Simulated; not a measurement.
# Titanium, beta-Sn type under r²SCAN: from relaxation to bulk modulus

The plan for titanium in the beta-Sn type structure: relax it, solve it on a dense k-mesh, switch on spin-orbit coupling, then scale the cell to 7 volumes from 88 to 112 % of the relaxed one and try a fit of the equation of state. The k-meshes are 13×13×9 for the relaxation; 20×20×11 for the dense run; 12×12×7 for spin-orbit coupling; 14×14×8 for the volumes.

Method: DFT r2SCAN, plane waves (500 eV) with PAW, scalar-relativistic; PBE-made PAW files.

## 1. Starting point

Symmetry: I4_1/amd, No. 141, tetragonal system. Conventional cell: a = 5.140 Å, b = 5.140 Å, c = 2.807 Å, α = 90.00°, β = 90.00°, γ = 90.00°. Around Ti (site symmetry -4m2) lie 6 Ti at 2.66 to 2.81 Å.

Coordinates:

```xyz
2
Lattice="-2.5702 2.5702 1.4033 2.5702 -2.5702 1.4033 2.5702 2.5702 -1.4033" Properties=species:S:1:pos:R:3 pbc="T T T"
Ti    0.0000    0.0000    0.0000
Ti    0.0000    2.5702    0.7017
```

## 2. Relaxation of the cell

The input, input.yaml:

```yaml
crystal:
  lattice:
    - [-2.5702241168, 2.5702241168, 1.4033423678]
    - [2.5702241168, -2.5702241168, 1.4033423678]
    - [2.5702241168, 2.5702241168, -1.4033423678]
  atoms:
    - { symbol: Ti, position: [0.0, 0.0, 0.0] }
    - { symbol: Ti, position: [0.75, 0.25, 0.5] }
hamiltonian:
  xc: r2scan
  pseudopotentials:
    kind: paw
    paw:
      Ti: "pseudopotentials/Ti.paw"
basis:
  ecutwfc: 500
  fft_grid_basis: typed
kpoints:
  mp_grid: { grid: [13, 13, 9], shift: [0, 0, 0] }
magnetization:
  spin_polarized: false
scf:
  occupations: { method: fermi_dirac, width: 0.1 }
relax:
  max_steps: 60
  f_tol: 0.01
  cell: {}
```

Run with:

```
> dft run input.yaml --threads 1 --pin off --max-ram 3584MiB --backend cpu --events-out ev --progress --plain --runs-dir out
```

Log:

```text
Warning: crystal.symmetry: narrowed to the stabiliser of the k-point mesh — unitary ops 16 → 4; excluded 12 operations that carry a point of the 13×13×9 mesh (shift [0, 0, 0]) off the mesh (the run samples exactly the mesh kpoints.mp_grid names, as under crystal.symmetry.detect: false, and its converged state has the mesh's symmetry, not the crystal's; ε∞, the Born charges and the force constants of a linear response (`dielectric:` by the response, `phonons.method: dfpt`) are averaged over those of the crystal's operations that the state keeps within a tolerance, where `mesh_tensors`, `unaveraged_element` or `gamma_mean_max_change_ev_ang2` stands beside them; a row that `dielectric.field_direction` solves alone is averaged likewise, with nothing beside; a Γ-centred mesh of equal divisions is mapped onto itself by every operation and keeps the whole group, as does a half-shifted one under kpoints.further_shifts: images)
Engine: dft, x86_64-unknown-linux-gnu
Pseudopotentials: kind: paw
Pseudopotential: Ti, paw, valence charge 12, recommended cutoff 500 eV (meta_gga), <dir>
Functional definition: r2SCAN
  parameter k0 = 0.174
  parameter k1 = 0.065
  parameter a1 = 4.9479
  exchange = r2scan_x(k0 = k0, k1 = k1, a1 = a1)
  correlation = r2scan_c
Crystal: 2 atoms, lattice volume = 37.082 Å³
Basis set: ecut = 500 eV, 925 PW (Γ), exchange–correlation on 120×120×120 points (64 copies of the dense FFT grid, shifted against one another)
Bands: 16, of which v1, the nominal top of the filled ones, is band 12 counted from 1 (11 counted from 0)
Symmetry: 4 space group operations
k-points: 413 of 1521
Non-local potential: Ti, projectors of the file, l = 0: 3, l = 1: 2, l = 2: 3, l = 3: 1
PAW form: soft (Blöchl's): semilocal exchange-correlation on the pseudo side does not see the compensation charge
PAW frozen core: Ti, regenerated for the run's functional (the file was generated under x = pbe(κ = 0.804, μ = 0.2195149727645171), c = pbe(β = 0.06672455060314922))
PAW one-centre angular grid: Ti, 590 points (default); XC on 160 Gauss nodes
Initial density: superposition of atomic densities (neutral atoms: chi_scale 0, normalization atom), corrected by the library's trained network
Initial wavefunctions: pseudopotential atomic-orbital guess
Functional: x = r2scan, c = r2scan; τ floored in thin density (d = 2e-4 eV/Å³)
SCF iter   1: F=—  HF=-5007.758006 eV  |F-HF|=—  |Δ(HF+E_count)|=         —  Δρ=1.45e-2  dr2=7.27e-2  dr2_τ=1.69e-2  ethr=1.77e-3  ⟨swp⟩=3.7  Hψ=29042  notcnv=0
preconditioner: auto → none  [metal: Δε(μ)=0.004 eV  Ē_g=3.071 eV  σ=0.100 eV  W_gap=0.01  n_scr=8 (ndim 8)  ℏωp=17.2 eV  f_vac=0.000  D(μ)=3.02/eV (n_scr^D=36)  sad-step TF]
SCF iter   2: F=—  HF=-5007.807338 eV  |F-HF|=—  |Δ(HF+E_count)|=   4.93e-2  Δρ=4.95e-3  dr2=8.88e-3  dr2_τ=7.65e-4  ethr=3.03e-4  ⟨swp⟩=2.9  Hψ=16014  notcnv=0
SCF iter   3: F=—  HF=-5007.808088 eV  |F-HF|=—  |Δ(HF+E_count)|=   7.50e-4  Δρ=1.77e-3  dr2=5.31e-4  dr2_τ=1.16e-4  ethr=3.70e-5  ⟨swp⟩=2.1  Hψ=8566  notcnv=0
SCF iter   4: F=—  HF=-5007.808730 eV  |F-HF|=—  |Δ(HF+E_count)|=   6.42e-4  Δρ=4.73e-4  dr2=4.38e-5  dr2_τ=3.54e-6  ethr=2.21e-6  ⟨swp⟩=3.0  Hψ=11245  notcnv=0
SCF iter   5: F=—  HF=-5007.808775 eV  |F-HF|=—  |Δ(HF+E_count)|=   4.49e-5  Δρ=9.14e-5  dr2=1.74e-6  dr2_τ=1.10e-7  ethr=1.82e-7  ⟨swp⟩=3.0  Hψ=12233  notcnv=0
SCF iter   6: F=-5007.808776 eV  HF=-5007.808776 eV  |F-HF|=5.24e-8  |Δ(HF+E_count)|=   7.37e-7  Δρ=1.91e-5  dr2=5.82e-8  dr2_τ=6.23e-9  ethr=4.17e-10  ⟨swp⟩=2.4  Hψ=26155  notcnv=0
SCF 1 converged in 6 iterations: F = -5007.808776 eV  dr2 = 5.82e-8
relax step   1: F+E_penalty+E_count = -5007.80877598 eV  Δ(F+E_penalty+E_count) = +0.000e0 eV  max|allowed force component| = 1.671e-4 eV/Å  Δτ_max = 0.0000 Å  P = -6.205 GPa  Ω = 37.082 Å³  (6 SCF iters, dr2 threshold 1.00e-7 eV, accepted)
Crystal: 2 atoms, lattice volume = 33.535 Å³
Basis set: ecut = 500 eV, 837 PW (Γ), exchange–correlation on 120×120×120 points (64 copies of the dense FFT grid, shifted against one another)
Initial density: handed on by an earlier stage of this run
Initial wavefunctions: those handed on with the density
iter 1 solved again at ethr=6.25e-6 eV; its pass at ethr=3.10e-3 eV (dr2=1.50e-3 eV) is discarded
SCF iter   1: F=—  HF=-5007.529990 eV  |F-HF|=—  |Δ(HF+E_count)|=         —  Δρ=3.31e-3  dr2=1.61e-3  dr2_τ=1.46e-1  ethr=6.25e-6  ⟨swp⟩=1.3  Hψ=45838  notcnv=0
preconditioner: auto → none  [metal: Δε(μ)=0.003 eV  Ē_g=3.286 eV  σ=0.100 eV  W_gap=0.01  n_scr=8 (ndim 8)  ℏωp=18.1 eV  f_vac=0.000  D(μ)=2.89/eV (n_scr^D=36)]
SCF iter   2: F=—  HF=-5007.859083 eV  |F-HF|=—  |Δ(HF+E_count)|=   3.29e-1  Δρ=1.93e-3  dr2=6.27e-4  dr2_τ=1.23e-4  ethr=6.25e-6  ⟨swp⟩=3.0  Hψ=14091  notcnv=0
SCF iter   3: F=—  HF=-5007.859775 eV  |F-HF|=—  |Δ(HF+E_count)|=   6.93e-4  Δρ=1.05e-3  dr2=1.82e-4  dr2_τ=2.67e-5  ethr=2.61e-6  ⟨swp⟩=2.5  Hψ=10886  notcnv=0
SCF iter   4: F=—  HF=-5007.860136 eV  |F-HF|=—  |Δ(HF+E_count)|=   3.61e-4  Δρ=1.54e-4  dr2=9.63e-6  dr2_τ=8.59e-7  ethr=7.58e-7  ⟨swp⟩=2.0  Hψ=10863  notcnv=0
SCF iter   5: F=—  HF=-5007.860137 eV  |F-HF|=—  |Δ(HF+E_count)|=   3.55e-7  Δρ=4.74e-5  dr2=3.08e-7  dr2_τ=3.99e-8  ethr=4.01e-8  ⟨swp⟩=2.9  Hψ=13081  notcnv=0
SCF iter   6: F=-5007.860137 eV  HF=-5007.860137 eV  |F-HF|=7.80e-9  |Δ(HF+E_count)|=   9.79e-8  Δρ=1.70e-5  dr2=8.74e-8  dr2_τ=3.79e-9  ethr=8.33e-10  ⟨swp⟩=4.0  Hψ=20149  notcnv=0
SCF 2 converged in 6 iterations: F = -5007.860137 eV  dr2 = 8.74e-8
relax step   2: F+E_penalty+E_count = -5007.86013657 eV  Δ(F+E_penalty+E_count) = -5.136e-2 eV  max|allowed force component| = 8.336e-4 eV/Å  Δτ_max = 0.0000 Å  P = +2.860 GPa  Ω = 33.535 Å³  energy of the carried Pulay correction = +2.121e-3 eV  (6 SCF iters, dr2 threshold 2.00e-7 eV, accepted)
Crystal: 2 atoms, lattice volume = 34.458 Å³
Basis set: ecut = 500 eV, 869 PW (Γ), exchange–correlation on 120×120×120 points (64 copies of the dense FFT grid, shifted against one another)
iter 1 solved again at ethr=1.60e-5 eV; its pass at ethr=3.10e-3 eV (dr2=3.84e-3 eV) is discarded
SCF iter   1: F=—  HF=-5007.848682 eV  |F-HF|=—  |Δ(HF+E_count)|=         —  Δρ=3.44e-3  dr2=3.78e-3  dr2_τ=1.47e-2  ethr=1.60e-5  ⟨swp⟩=1.1  Hψ=44817  notcnv=0
preconditioner: auto → none  [metal: Δε(μ)=0.003 eV  Ē_g=3.174 eV  σ=0.100 eV  W_gap=0.01  n_scr=8 (ndim 8)  ℏωp=17.9 eV  f_vac=0.000  D(μ)=2.85/eV (n_scr^D=36)]
SCF iter   2: F=—  HF=-5007.872463 eV  |F-HF|=—  |Δ(HF+E_count)|=   2.38e-2  Δρ=1.12e-3  dr2=2.68e-4  dr2_τ=7.32e-5  ethr=1.58e-5  ⟨swp⟩=2.0  Hψ=11473  notcnv=0
SCF iter   3: F=—  HF=-5007.872450 eV  |F-HF|=—  |Δ(HF+E_count)|=   1.34e-5  Δρ=3.62e-4  dr2=2.15e-5  dr2_τ=4.70e-6  ethr=1.11e-6  ⟨swp⟩=2.9  Hψ=12989  notcnv=0
SCF iter   4: F=—  HF=-5007.872480 eV  |F-HF|=—  |Δ(HF+E_count)|=   3.01e-5  Δρ=1.61e-4  dr2=4.52e-6  dr2_τ=5.89e-7  ethr=8.95e-8  ⟨swp⟩=2.2  Hψ=9056  notcnv=0
SCF iter   5: F=-5007.872485 eV  HF=-5007.872485 eV  |F-HF|=8.21e-8  |Δ(HF+E_count)|=   5.23e-6  Δρ=2.63e-5  dr2=1.13e-7  dr2_τ=9.62e-9  ethr=8.33e-10  ⟨swp⟩=3.0  Hψ=26984  notcnv=0
SCF 3 converged in 5 iterations: F = -5007.872485 eV  dr2 = 1.13e-7
relax step   3: F+E_penalty+E_count = -5007.87248505 eV  Δ(F+E_penalty+E_count) = -1.235e-2 eV  max|allowed force component| = 3.617e-4 eV/Å  Δτ_max = 0.0001 Å  P = -0.120 GPa  Ω = 34.458 Å³  energy of the carried Pulay correction = +1.543e-3 eV  (5 SCF iters, dr2 threshold 2.00e-7 eV, accepted)
[... from here on, the SCF cycles and remarks between the steps are left out ...]
relax step   4: F+E_penalty+E_count = -5007.87328441 eV  Δ(F+E_penalty+E_count) = -7.994e-4 eV  max|allowed force component| = 2.688e-4 eV/Å  Δτ_max = 0.0000 Å  P = -0.063 GPa  Ω = 34.407 Å³  energy of the carried Pulay correction = +1.574e-3 eV  (5 SCF iters, dr2 threshold 2.00e-7 eV, accepted)
relax step   5: F+E_penalty+E_count = -5007.87377063 eV  Δ(F+E_penalty+E_count) = -4.862e-4 eV  max|allowed force component| = 1.481e-4 eV/Å  Δτ_max = 0.0005 Å  P = +0.016 GPa  Ω = 34.372 Å³  energy of the carried Pulay correction = +1.596e-3 eV  (5 SCF iters, dr2 threshold 5.67e-8 eV, accepted)
relax step   6: F+E_penalty+E_count = -5007.87650741 eV  Δ(F+E_penalty+E_count) = -2.737e-3 eV  max|allowed force component| = 4.856e-3 eV/Å  Δτ_max = 0.0003 Å  P = +0.052 GPa  Ω = 34.352 Å³  energy of the carried Pulay correction = +1.608e-3 eV  (7 SCF iters, dr2 threshold 2.00e-7 eV, accepted)
relax step   7: F+E_penalty+E_count = -5007.92858739 eV  Δ(F+E_penalty+E_count) = -5.208e-2 eV  max|allowed force component| = 2.385e-2 eV/Å  Δτ_max = 0.0041 Å  P = +0.289 GPa  Ω = 34.155 Å³  energy of the carried Pulay correction = +1.730e-3 eV  (7 SCF iters, dr2 threshold 2.00e-7 eV, accepted)
relax step   8: F+E_penalty+E_count = -5008.03529465 eV  Δ(F+E_penalty+E_count) = -1.067e-1 eV  max|allowed force component| = 4.245e-2 eV/Å  Δτ_max = 0.0069 Å  P = +1.062 GPa  Ω = 33.826 Å³  energy of the carried Pulay correction = +1.936e-3 eV  (7 SCF iters, dr2 threshold 2.00e-7 eV, accepted)
relax step   9: F+E_penalty+E_count = -5008.18270090 eV  Δ(F+E_penalty+E_count) = -1.474e-1 eV  max|allowed force component| = 6.803e-2 eV/Å  Δτ_max = 0.0101 Å  P = +2.270 GPa  Ω = 33.536 Å³  energy of the carried Pulay correction = +2.119e-3 eV  (8 SCF iters, dr2 threshold 2.00e-7 eV, accepted)
relax step  10: F+E_penalty+E_count = -5008.35672292 eV  Δ(F+E_penalty+E_count) = -1.740e-1 eV  max|allowed force component| = 5.807e-2 eV/Å  Δτ_max = 0.0138 Å  P = +3.286 GPa  Ω = 33.339 Å³  energy of the carried Pulay correction = +2.245e-3 eV  (7 SCF iters, dr2 threshold 2.00e-7 eV, accepted)
relax step  11: F+E_penalty+E_count = -5008.48644471 eV  Δ(F+E_penalty+E_count) = -1.297e-1 eV  max|allowed force component| = 4.398e-2 eV/Å  Δτ_max = 0.0134 Å  P = +3.092 GPa  Ω = 33.453 Å³  energy of the carried Pulay correction = +2.172e-3 eV  (7 SCF iters, dr2 threshold 2.00e-7 eV, accepted)
relax step  12: F+E_penalty+E_count = -5008.56601337 eV  Δ(F+E_penalty+E_count) = -7.957e-2 eV  max|allowed force component| = 8.006e-2 eV/Å  Δτ_max = 0.0572 Å  P = +2.412 GPa  Ω = 33.688 Å³  energy of the carried Pulay correction = +2.022e-3 eV  (6 SCF iters, dr2 threshold 2.00e-7 eV, accepted)
relax step  13: F+E_penalty+E_count = -5008.63882708 eV  Δ(F+E_penalty+E_count) = -7.281e-2 eV  max|allowed force component| = 1.000e-1 eV/Å  Δτ_max = 0.0407 Å  P = +0.684 GPa  Ω = 34.121 Å³  energy of the carried Pulay correction = +1.749e-3 eV  (6 SCF iters, dr2 threshold 2.00e-7 eV, accepted)
relax step  14: F+E_penalty+E_count = -5008.69955575 eV  Δ(F+E_penalty+E_count) = -6.073e-2 eV  max|allowed force component| = 3.292e-2 eV/Å  Δτ_max = 0.0730 Å  P = +0.087 GPa  Ω = 34.163 Å³  energy of the carried Pulay correction = +1.723e-3 eV  (6 SCF iters, dr2 threshold 2.00e-7 eV, accepted)
relax step  15: F+E_penalty+E_count = -5008.70538344 eV  Δ(F+E_penalty+E_count) = -5.828e-3 eV  max|allowed force component| = 7.754e-3 eV/Å  Δτ_max = 0.0534 Å  P = -0.464 GPa  Ω = 34.179 Å³  energy of the carried Pulay correction = +1.714e-3 eV  (6 SCF iters, dr2 threshold 2.00e-7 eV, accepted)
relax step  16: F+E_penalty+E_count = -5008.70690454 eV  Δ(F+E_penalty+E_count) = -1.521e-3 eV  max|allowed force component| = 2.020e-2 eV/Å  Δτ_max = 0.0129 Å  P = +0.043 GPa  Ω = 34.119 Å³  energy of the carried Pulay correction = +1.751e-3 eV  (5 SCF iters, dr2 threshold 2.00e-7 eV, accepted)
relax step  17: F+E_penalty+E_count = -5008.70716140 eV  Δ(F+E_penalty+E_count) = -2.569e-4 eV  max|allowed force component| = 1.847e-3 eV/Å  Δτ_max = 0.0105 Å  P = -0.009 GPa  Ω = 34.124 Å³  energy of the carried Pulay correction = +1.748e-3 eV  (4 SCF iters, dr2 threshold 2.00e-7 eV, accepted)
relax step  18: F+E_penalty+E_count = -5008.75040632 eV  Δ(F+E_penalty+E_count) = -4.324e-2 eV  max|allowed force component| = 5.310e-3 eV/Å  Δτ_max = 0.0000 Å  P = +1.794 GPa  Ω = 34.124 Å³  stress off target by 5.06e0 GPa  SCF on the basis re-selected at this cell (its energy is not comparable with the rows above)  (8 SCF iters)
relax step  19: F+E_penalty+E_count = -5008.76754296 eV  Δ(F+E_penalty+E_count) = -1.714e-2 eV  max|allowed force component| = 7.635e-4 eV/Å  Δτ_max = 0.0155 Å  P = +0.825 GPa  Ω = 34.405 Å³  energy of the carried Pulay correction = -1.237e-4 eV  (6 SCF iters, dr2 threshold 2.00e-7 eV, accepted)
relax step  20: F+E_penalty+E_count = -5008.76960351 eV  Δ(F+E_penalty+E_count) = -2.061e-3 eV  max|allowed force component| = 1.992e-3 eV/Å  Δτ_max = 0.0082 Å  P = -0.064 GPa  Ω = 34.665 Å³  energy of the carried Pulay correction = -2.560e-4 eV  (5 SCF iters, dr2 threshold 2.00e-7 eV, accepted)
relax step  21: F+E_penalty+E_count = -5008.76967619 eV  Δ(F+E_penalty+E_count) = -7.267e-5 eV  max|allowed force component| = 7.031e-4 eV/Å  Δτ_max = 0.0023 Å  P = +0.009 GPa  Ω = 34.644 Å³  energy of the carried Pulay correction = -2.423e-4 eV  (4 SCF iters, dr2 threshold 7.73e-8 eV, accepted)
relax step  22: F+E_penalty+E_count = -5008.77000058 eV  Δ(F+E_penalty+E_count) = -3.244e-4 eV  max|allowed force component| = 6.734e-4 eV/Å  Δτ_max = 0.0000 Å  P = +0.017 GPa  Ω = 34.644 Å³  stress off target by 5.20e-2 GPa  SCF on the basis re-selected at this cell (its energy is not comparable with the rows above)  (6 SCF iters)
relax step  23: F+E_penalty+E_count = -5008.77000110 eV  Δ(F+E_penalty+E_count) = -5.239e-7 eV  max|allowed force component| = 1.035e-4 eV/Å  Δτ_max = 0.0011 Å  P = +0.001 GPa  Ω = 34.649 Å³  energy of the carried Pulay correction = -2.765e-6 eV  (4 SCF iters, dr2 threshold 6.77e-9 eV, accepted)
iter 1 solved again at ethr=1.62e-10 eV; its pass at ethr=3.10e-3 eV (dr2=3.88e-8 eV) is discarded
SCF iter   1: F=—  HF=-5008.770002 eV  |F-HF|=—  |Δ(HF+E_count)|=         —  Δρ=4.22e-6  dr2=4.31e-9  dr2_τ=1.45e-9  ethr=1.62e-10  ⟨swp⟩=3.3  Hψ=49380  notcnv=0
SCF iter   2: F=—  HF=-5008.770002 eV  |F-HF|=—  |Δ(HF+E_count)|=  2.61e-10  Δρ=1.73e-6  dr2=5.34e-10  dr2_τ=1.28e-10  ethr=1.80e-11  ⟨swp⟩=2.7  Hψ=12755  notcnv=0
SCF iter   3: F=—  HF=-5008.770002 eV  |F-HF|=—  |Δ(HF+E_count)|=  2.22e-10  Δρ=8.93e-7  dr2=1.15e-10  dr2_τ=2.43e-11  ethr=2.23e-12  ⟨swp⟩=2.9  Hψ=12407  notcnv=0
SCF iter   4: F=-5008.770002 eV  HF=-5008.770002 eV  |F-HF|=1.82e-12  |Δ(HF+E_count)|=  1.22e-10  Δρ=1.55e-7  dr2=3.69e-12  dr2_τ=6.10e-13  ethr=1.00e-12  ⟨swp⟩=3.1  Hψ=27994  notcnv=0
SCF 24 converged in 4 iterations: F = -5008.770002 eV  dr2 = 3.69e-12
relax step  24: F+E_penalty+E_count = -5008.77000235 eV  Δ(F+E_penalty+E_count) = -1.245e-6 eV  max|allowed force component| = 9.685e-5 eV/Å  Δτ_max = 0.0000 Å  P = +0.001 GPa  Ω = 34.649 Å³  stress off target by 2.11e-3 GPa  SCF on the basis re-selected at this cell (its energy is not comparable with the rows above)  (4 SCF iters)
basis re-selected at this cell: Δ(F+E_penalty+E_count) = -1.245e-6 eV, ΔP = -0.000 GPa vs the last step (what re-selecting the basis moved, of the pressure what is left beyond the Pulay correction that the steps carried, after the strain that the cell walked since its last selection, with what the two solves' SCF thresholds leave and, on support functions, any second-order correction that the steps lacked; it is no measure of the basis error at this ecutwfc). This SCF's stress stands 2.11e-3 GPa from its target on what of the cell is left free (relax.cell.stress_tol is 5.00e-2 GPa) and its largest allowed force component is 9.69e-5 eV/Å (relax.f_tol is 1.00e-2 eV/Å): within both
SCF converged after 4 iterations
Free energy (F): -5008.770002 eV
Harris-Foulkes:  -5008.770002 eV  (|F-HF|=1.82e-12)
Internal energy: -5008.705437 eV  (E = F + TS)
E sigma→0 (E₀):  -5008.737719 eV
Entropy (-TS):   -0.064566 eV (-32.283 meV/atom)
Fermi energy:    13.437110 eV
--- Per-component energies (eV) ---
  E_band       = -340.371654
  E_kinetic    = 544.838566
  E_local      = -1616.299458  (includes V_loc(G=0)·N_el)
  E_nonlocal   = 14.517332
  E_hartree    = 661.903534
  E_xc         = -185.691649
  E_vxc        = -265.409059  (∫ρ·V_xc dr)
  E_paw        = -2113.362053  (= ΣΔE_a)
  E_vpaw       = -360.075378  (= ΣTr[D̂ρ^β])
  E_aug_tail   = 0.000172  (compensation charges beyond the density's cutoff)
  E_vtau       = 18.249105  (kinetic-family band-sum trace: ∫τ·v_τ [+ j·A + Jᵃ·Aᵃ] dr)
  E_ewald      = -2314.104967
  E_core_change = -0.506914  (= ΣΔE_core)
  E_smearing   = -0.064566  (= −TS)
  E_closure    = -0.000000  (closes the sum)
  Σ components = -5008.770002   (vs F -5008.770002, Δ=0.00e0)
--- Forces (eV/Å), atoms counted from 1 ---
  atom   1  Ti     0.00009685    -0.00009685     0.00000000
  atom   2  Ti    -0.00009685     0.00009685    -0.00000000
  max |Σ_I F_I| component: 0.00e0 eV/Å
--- Stress (GPa, compression-positive) ---
        0.000725       0.001065       0.000553
        0.001065       0.000725       0.000553
        0.000553       0.000553       0.000210
  P = ⅓ Tr σ = 0.0006 GPa (0.006 kbar)
--- Band table (eV; the first three rows and the last of 413) ---
  k-point 0: bands = ["-45.7950", "-45.6495", "-21.3439", "-20.6803", "-20.6802", "-20.5994", "-20.5759", "-20.5759", "6.8046", "10.5886", "14.0503", "14.3168", "14.3172", "14.4441", "14.8522", "14.8522"]
  k-point 1: bands = ["-45.7907", "-45.6540", "-21.3223", "-20.6772", "-20.6771", "-20.6229", "-20.5791", "-20.5791", "6.9146", "10.5259", "13.8824", "14.2673", "14.2676", "14.3799", "14.7920", "14.7920"]
  k-point 2: bands = ["-45.7782", "-45.6667", "-21.2600", "-20.6900", "-20.6682", "-20.6681", "-20.5882", "-20.5882", "7.2371", "10.2898", "13.5577", "14.1851", "14.1854", "14.1992", "14.6402", "14.6402"]
  k-point 412: bands = ["-45.6526", "-45.6440", "-21.2472", "-21.2195", "-20.7893", "-20.7536", "-20.7509", "-20.7225", "10.6844", "10.8600", "12.4907", "12.6611", "14.4968", "14.8073", "15.1100", "15.6227"]
--- Relaxed structure (21 steps of the walk, 21 accepted, 3 SCFs on fresh bases) ---
  F+E_penalty+E_count = -5008.77000235 eV   max|allowed force component| = 9.685e-5 eV/Å   (the final SCF, on the basis selected at the relaxed cell)
  cell:  # Å, volume = 34.6485 Å³
    - [-1.620163748138052, 1.9757895264970686, 1.4463750421600585]
    - [1.9757895264970686, -1.620163748138052, 1.4463750421600585]
    - [3.2331480804875525, 3.2331480804875525, -0.7950457777788793]
  atoms:
    - { symbol: Ti, position: [0.0416786235264044, -0.0416786235264044, -4.888210188100365e-34] }
    - { symbol: Ti, position: [0.7083213764735954, 0.2916786235264044, 0.4999999999999999] }
```

Wall time 15 min (1 thread of Intel Xeon Platinum 8259CL at 2.50GHz (Skylake/Cascade Lake), shared host); peak memory 0.88 GiB.

Step by step:

| step | energy change (meV/atom) | largest force (eV/Å) | pressure (GPa) | volume (Å³/atom) |
| --- | --- | --- | --- | --- |
| 1 | 0.00 | 0.0002 | -6.20 | 18.541 |
| 2 | -25.68 | 0.0008 | 2.86 | 16.768 |
| 3 | -31.85 | 0.0004 | -0.12 | 17.229 |
| 4 | -32.25 | 0.0003 | -0.06 | 17.204 |
| 5 | -32.50 | 0.0001 | 0.02 | 17.186 |
| 6 | -33.87 | 0.0049 | 0.05 | 17.176 |
| 7 | -59.91 | 0.0239 | 0.29 | 17.077 |
| 8 | -113.26 | 0.0424 | 1.06 | 16.913 |
| 9 | -186.96 | 0.0680 | 2.27 | 16.768 |
| 10 | -273.97 | 0.0581 | 3.29 | 16.670 |
| 11 | -338.83 | 0.0440 | 3.09 | 16.726 |
| 12 | -378.62 | 0.0801 | 2.41 | 16.844 |
| 13 | -415.03 | 0.1000 | 0.68 | 17.061 |
| 14 | -445.39 | 0.0329 | 0.09 | 17.082 |
| 15 | -448.30 | 0.0078 | -0.46 | 17.089 |
| 16 | -449.06 | 0.0202 | 0.04 | 17.060 |
| 17 | -449.19 | 0.0018 | -0.01 | 17.062 |
| 18 | -470.82 | 0.0053 | 1.79 | 17.062 |
| 19 | -479.38 | 0.0008 | 0.82 | 17.203 |
| 20 | -480.41 | 0.0020 | -0.06 | 17.333 |
| 21 | -480.45 | 0.0007 | 0.01 | 17.322 |
| 22 | -480.61 | 0.0007 | 0.02 | 17.322 |
| 23 | -480.61 | 0.0001 | 0.00 | 17.324 |
| 24 | -480.61 | 0.0001 | 0.00 | 17.324 |

Steps that repeat a cell are solved on a basis chosen anew, so their changes of energy are no gain of the relaxation.

Changes in the cell that was computed:

|  | before | after | change |
| --- | --- | --- | --- |
| a (Å) | 3.896 | 2.936 | -24.6 % |
| b (Å) | 3.896 | 2.936 | -24.6 % |
| c (Å) | 3.896 | 4.641 | +19.1 % |
| α (°) | 97.45 | 90.00 | -7.6 % |
| β (°) | 97.45 | 90.00 | -7.6 % |
| γ (°) | 137.78 | 120.00 | -12.9 % |
| volume (Å³/atom) | 18.541 | 17.324 | -6.6 % |
| shortest distance (Å) | 2.664 | 2.874 | +7.9 % |
| space group (spins left aside) | I4_1/amd | P6_3/mmc | changed |

(Continued in part 2 of 2.)
